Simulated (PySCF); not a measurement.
# C₃H₆N₂O₂Si: a tour of settings, part 2 of 2

PySCF 2.14.0. Atoms count from 0. The steps go on from the part before.

### 6 J couplings: X3LYP/Sadlej pVTZ

Job settings and geometry (Å):

```
{"job": {"kind": "j", "xc": "X3LYP", "basis": "Sadlej pVTZ", "scf": {"damp": 2.0, "max_cycle": 61}}, "charge": 0, "multiplicity": 1}
C      3.015649     0.444093     0.535041
O      1.751723     0.774978     1.094115
C      0.730179     0.205902     0.486998
N      0.743378    -0.608932    -0.518399
N     -0.551604    -0.919373    -0.759557
C     -1.281034    -0.288250     0.093650
Si    -3.151312    -0.298644     0.260597
O     -0.507236     0.464467     0.937083
H      3.145459    -0.638974     0.499128
H      3.755478     0.900451     1.188186
H      3.099328     0.843158    -0.477711
H     -3.598392    -1.679328     0.108017
H     -3.703389     0.568669    -0.780125
H     -3.448906     0.231310     1.590838
```

With the program's defaults for keys left out, this is: X3LYP/Sadlej pVTZ indirect spin-spin coupling, non-relativistic, gas phase.

What it wrote:

```text
damping 2.00 in the first 6 cycles
final grid: 122184 points
cycle   1  E = -667.1403288954  dE =  1.510e+00  |g| = 7.257e-01  |ddm| = 2.112e+01
cycle   2  E = -666.0145462033  dE =  1.126e+00  |g| = 2.446e+00  |ddm| = 5.182e+00
cycle   3  E = -654.6187911163  dE =  1.140e+01  |g| = 6.812e+00  |ddm| = 3.944e+01
cycle   4  E = -601.1680013175  dE =  5.345e+01  |g| = 1.204e+01  |ddm| = 5.599e+02
cycle   5  E = -307.4708532083  dE =  2.937e+02  |g| = 1.788e+01  |ddm| = 4.041e+03
cycle   6  E = -282.2956090094  dE =  2.518e+01  |g| = 1.540e+01  |ddm| = 4.482e+03
cycle   7  E = -415.8562296952  dE = -1.336e+02  |g| = 1.945e+01  |ddm| = 2.638e+03
cycle   8  E = -553.2773747522  dE = -1.374e+02  |g| = 1.069e+01  |ddm| = 6.488e+02
cycle   9  E = -634.0288916724  dE = -8.075e+01  |g| = 9.922e+00  |ddm| = 1.749e+02
cycle  10  E = -588.4157720339  dE =  4.561e+01  |g| = 1.246e+01  |ddm| = 2.018e+02
cycle  11  E = -659.8942721895  dE = -7.148e+01  |g| = 3.696e+00  |ddm| = 1.918e+02
cycle  12  E = -637.1675695108  dE =  2.273e+01  |g| = 8.050e+00  |ddm| = 2.986e+01
cycle  13  E = -666.7474807520  dE = -2.958e+01  |g| = 1.368e+00  |ddm| = 1.907e+01
cycle  14  E = -667.0247002725  dE = -2.772e-01  |g| = 9.227e-01  |ddm| = 5.930e+00
cycle  15  E = -667.1943086331  dE = -1.696e-01  |g| = 4.325e-01  |ddm| = 2.324e+00
cycle  16  E = -667.2319333351  dE = -3.762e-02  |g| = 2.027e-01  |ddm| = 1.330e+00
cycle  17  E = -667.2406750389  dE = -8.742e-03  |g| = 7.320e-02  |ddm| = 5.128e-01
cycle  18  E = -667.2417316367  dE = -1.057e-03  |g| = 2.119e-02  |ddm| = 2.011e-01
cycle  19  E = -667.2418223058  dE = -9.067e-05  |g| = 8.086e-03  |ddm| = 5.899e-02
cycle  20  E = -667.2418343476  dE = -1.204e-05  |g| = 2.133e-03  |ddm| = 2.017e-02
cycle  21  E = -667.2418353823  dE = -1.035e-06  |g| = 4.689e-04  |ddm| = 7.578e-03
cycle  22  E = -667.2418354179  dE = -3.556e-08  |g| = 2.575e-04  |ddm| = 1.881e-03
cycle  23  E = -667.2418354332  dE = -1.536e-08  |g| = 7.282e-05  |ddm| = 7.816e-04
cycle  24  E = -667.2418354343  dE = -1.075e-09  |g| = 1.862e-05  |ddm| = 2.234e-04
cycle  25  E = -667.2418354344  dE = -6.730e-11  |g| = 9.047e-06  |ddm| = 7.561e-05
converged SCF energy = -667.2418354344

Indirect spin-spin couplings (Hz)
  i      j    bonds     total        FC       PSO       DSO        SD
  0 C    1 O    1     21.506    23.028    -1.395    -0.127         -
  0 C    2 C    2     -1.310    -1.116    -0.209     0.015         -
  0 C    3 N    3     -3.842    -3.883     0.053    -0.021     0.009
  0 C    5 C    4     -0.328    -0.253     0.009    -0.083         -
  0 C    6 Si   5     -0.404    -0.400    -0.036     0.040    -0.009
  0 C    7 O    3     -0.283    -0.411     0.074     0.054         -
  0 C    8 H    1    141.491   140.877    -0.208     0.822         -
  0 C    9 H    1    141.619   140.930    -0.063     0.752         -
  0 C   10 H    1    141.276   140.633    -0.168     0.811         -
  1 O    2 C    1     15.732    11.076     4.861    -0.205         -
  1 O    3 N    2      0.281     0.870    -1.160    -0.008     0.578
  1 O    4 N    3     -0.441    -0.101    -0.193    -0.026    -0.121
  1 O    5 C    3      0.399    -0.236     0.581     0.055         -
  1 O    6 Si   4      0.209     0.172     0.036    -0.024     0.024
  1 O    8 H    2     -1.041    -0.559    -0.579     0.097         -
  1 O    9 H    2    -13.748   -13.135    -0.644     0.031         -
  1 O   10 H    2     -1.495    -1.028    -0.561     0.094         -
  1 O   11 H    5     -0.287    -0.353    -0.057     0.123         -
  2 C    3 N    1      5.532     1.156     5.666    -0.155    -1.136
  2 C    4 N    2      3.724     3.204     0.228    -0.013     0.304
  2 C    5 C    2     11.081    10.996     0.008     0.077         -
  2 C    6 Si   3     -3.227    -3.080    -0.108     0.048    -0.086
  2 C    7 O    1     22.843    16.461     6.596    -0.215         -
  2 C    8 H    3      1.255     1.384    -0.320     0.191         -
  2 C    9 H    3     10.243    10.431     0.306    -0.494         -
  2 C   10 H    3      0.338     0.468    -0.244     0.114         -
  2 C   11 H    4      1.141     1.285     0.103    -0.246         -
  2 C   12 H    4      0.617     0.724     0.101    -0.207         -
  2 C   13 H    4     -0.370    -0.309     0.125    -0.186         -
  3 N    4 N    1    -22.126   -19.852    -2.366     0.049     0.042
  3 N    5 C    2     -0.714    -1.308     0.544     0.003     0.046
  3 N    6 Si   3      0.641     0.411     0.140    -0.025     0.117
  3 N    7 O    2     -3.327    -1.735    -1.562    -0.008    -0.022
  3 N    8 H    4     -0.530    -0.547     0.142    -0.167     0.042
  3 N    9 H    4     -0.765    -0.888    -0.042     0.138     0.028
  3 N   10 H    4     -0.514    -0.546     0.115    -0.119     0.036
  4 N    5 C    1      6.182     1.137     6.802    -0.125    -1.632
  4 N    6 Si   2      9.390     9.312     0.022    -0.004     0.060
  4 N    7 O    2     -1.735     0.537    -2.501    -0.007     0.236
  4 N   11 H    3     -0.421    -0.512     0.100    -0.025     0.016
  4 N   12 H    3     -0.711    -0.797     0.053     0.032    -0.001
  4 N   13 H    3     -4.094    -4.241    -0.020     0.154     0.014
  5 C    6 Si   1    -86.533   -86.397     1.157    -0.146    -1.147
  5 C    7 O    1     40.104    34.692     5.600    -0.189         -
  5 C    9 H    5      0.225     0.339     0.223    -0.336         -
  5 C   11 H    2      5.907     6.027    -0.152     0.032         -
  5 C   12 H    2      3.718     3.803    -0.117     0.032         -
  5 C   13 H    2      2.620     2.742    -0.165     0.042         -
  6 Si   7 O    2     15.005    15.110    -0.134     0.004     0.025
  6 Si  11 H    1   -214.198  -215.215     0.927    -0.188     0.277
  6 Si  12 H    1   -208.230  -209.234     0.903    -0.188     0.290
  6 Si  13 H    1   -196.844  -197.777     0.819    -0.198     0.312
  7 O    8 H    4      0.215     0.077    -0.028     0.166         -
  7 O   11 H    3     -4.764    -4.916    -0.007     0.159         -
  7 O   12 H    3     -1.291    -1.376     0.006     0.079         -
  7 O   13 H    3     -0.390    -0.346     0.078    -0.122         -
  8 H    9 H    2     -9.991    -9.319     1.933    -2.605         -
  8 H   10 H    2    -10.281    -9.801     1.755    -2.234         -
  8 H   12 H    7     -0.192     0.044     0.427    -0.663         -
  8 H   13 H    7     -0.182    -0.005     0.400    -0.578         -
  9 H   10 H    2    -10.139    -9.471     1.948    -2.617         -
  9 H   11 H    7     -0.230     0.004     0.459    -0.693         -
  9 H   12 H    7     -0.220    -0.009     0.446    -0.657         -
 10 H   11 H    7     -0.225     0.006     0.405    -0.636         -
 10 H   13 H    7     -0.186     0.011     0.441    -0.639         -
 11 H   12 H    2      2.107     3.744     0.645    -2.282         -
 11 H   13 H    2      0.688     2.344     0.628    -2.284         -
 12 H   13 H    2      0.622     2.185     0.610    -2.173         -
```

It took 84 s on 1 thread of Arm Neoverse V2, shared host; peak memory 1.1 GiB.

Despite a damping factor outside the range 0 to 1, the SCF converged in 25 cycles.

This basis has no tight s functions, so the Fermi-contact terms are rough.

A choice of the couplings up to four bonds, sorted by the number of bonds, with means over like pairs; isotopes 13C, 1H, 15N, 17O, 29Si:

```csv
pair,bonds,J (Hz),Fermi contact (Hz),dihedral (°)
Si6–H11,1,-206.4,-207.4,–
C0–H8,1,141.5,140.8,–
C5–Si6,1,-86.5,-86.4,–
C5–O7,1,40.1,34.7,–
C2–O7,1,22.8,16.5,–
N3–N4,1,-22.1,-19.9,–
C0–O1,1,21.5,23.0,–
O1–C2,1,15.7,11.1,–
N4–C5,1,6.2,1.1,–
Si6–O7,2,15.0,15.1,–
C2–C5,2,11.1,11.0,–
H8–H9,2,-10.1,-9.5,–
N4–Si6,2,9.4,9.3,–
O1–H8,2,-5.4,-4.9,–
C5–H11,2,4.1,4.2,–
C2–N4,2,3.7,3.2,–
N3–O7,2,-3.3,-1.7,–
N4–O7,2,-1.7,0.5,–
C2–H8,3,3.9,4.1,–
C0–N3,3,-3.8,-3.9,1
C2–Si6,3,-3.2,-3.1,-180
O7–H11,3,-2.1,-2.2,–
N4–H11,3,-1.7,-1.8,–
```

Means hide unlike values in this fixed geometry: O1–H8 from -13.7 to -1.0 Hz; C2–H8 from 0.3 to 10.2 Hz; O7–H11 from -4.8 to -0.4 Hz. They hold only if the pairs exchange fast.

The spin-dipole term was solved for some atoms only; pairs without it lack that part.

The response was solved for the nuclei of C, H, N, Si alone, so couplings that need other nuclei can be missing.

Quadrupole couplings from the field gradients of the same density:

```csv
atom,isotope,eQq/h (MHz),η
O1,17O,-10.5,0.71
O7,17O,-7.946,0.19
N4,14N,-5.112,0.19
N3,14N,-4.050,0.71
```

Joined with the shifts from before (PBE0/pcSseg-1, scaled to CDCl3 for protons on carbon, raw for the others), the couplings predict the line list below for 400 MHz.

¹H NMR δ 4.51 (s, 3H), 4.23 (s, 3H).

### 7 Run by run: electronic excitations

Excitations and ground-state properties, with basis size and wall time:

```csv
run,lowest singlet (eV),brightest (eV),f,gap (eV),α (Å³),μ (D),functions,time
PBE0/def2-SVPD,5.59,5.99,0.334,6.80,12.25,1.97,218,35 s
PBE0/pcSseg-0,5.47,6.47,0.411,7.02,9.81,1.74,88,8.6 s
WP04/def2-SVPD,5.46,5.83,0.297,5.80,11.61,1.83,218,35 s
```

### 8 What came out

This closing draws on all 2 parts.

```
                                                                  quantity                                               value
                                    ¹³C shifts against TMS (PBE0/pcSseg-1)                              177.7, 162.0, 60.1 ppm
    ¹H shifts against TMS (PBE0/pcSseg-1, means over atoms taken as alike)                                      4.51, 4.37 ppm
                                    ¹⁷O shifts against H2O (PBE0/pcSseg-1)                                    318.5, 100.1 ppm
                                    ¹⁵N shifts against NH3 (PBE0/pcSseg-1)                                    379.1, 291.6 ppm
                                   ²⁹Si shifts against TMS (PBE0/pcSseg-1)                                           -86.9 ppm
potential on the surface of density 0.002 e/bohr³, 1st and 99th percentile                                  -1.81 V and 1.29 V
                                           lowest singlet (PBE0/def2-SVPD)                         5.59 eV (222 nm), f = 0.002
                                  brightest single state of those computed                         state 2, 5.99 eV, f = 0.334
                                                            lowest triplet                                             4.29 eV
                         largest coupling of the table (X3LYP/Sadlej pVTZ)  ¹J(Si,H) Si6–H11, -206.4 Hz (mean over like pairs)
                                               range of the lowest singlet                                     5.46 to 5.59 eV
```

What this shows: Single values in the summary come from the first sound run of each kind (PBE0/pcSseg-1; PBE0/def2-SVPD; X3LYP/Sadlej pVTZ), which need not be the best level. At PBE0/pcSseg-1: The largest span, 533 ppm, is at N4, where the paramagnetic term is -439 ppm. NICS(1)zz of -23 ppm above the planar ring from C2 marks a diatropic (aromatic) ring current. At PBE0/pcSseg-1, counted by nearest atom on the grid, the HOMO lies on C5 23 %; N3 22 %, the LUMO on C5 29 %; N4 23 %. The lowest singlet, at 5.59 eV, is HOMO−1→LUMO 0.98 and is weak; of the 6 states computed, the strongest absorption comes from state 2 at 5.99 eV. The lowest triplet lies 1.30 eV below the lowest singlet (triplets in Tamm-Dancoff, singlets in full TDDFT). Of the pairs tabulated at X3LYP/Sadlej pVTZ, Si6–H11 (mean over like pairs) couples most strongly (-206.4 Hz; Fermi contact -207.4 Hz). Couplings across rotatable bonds belong to this one conformer; where others are populated, the observed values are averages. The lowest singlet runs from 5.46 eV (WP04/def2-SVPD) to 5.59 eV (PBE0/def2-SVPD), while the orbital gap spans 5.80 to 7.02 eV. Some runs use the Tamm-Dancoff approximation and others full TDDFT, which shifts states apart from functional and basis. The lowest state need not be the same one in every run. The runs solved for a few states only, so the brightest column depends on that window. Couplings from bases without tight functions are rough.
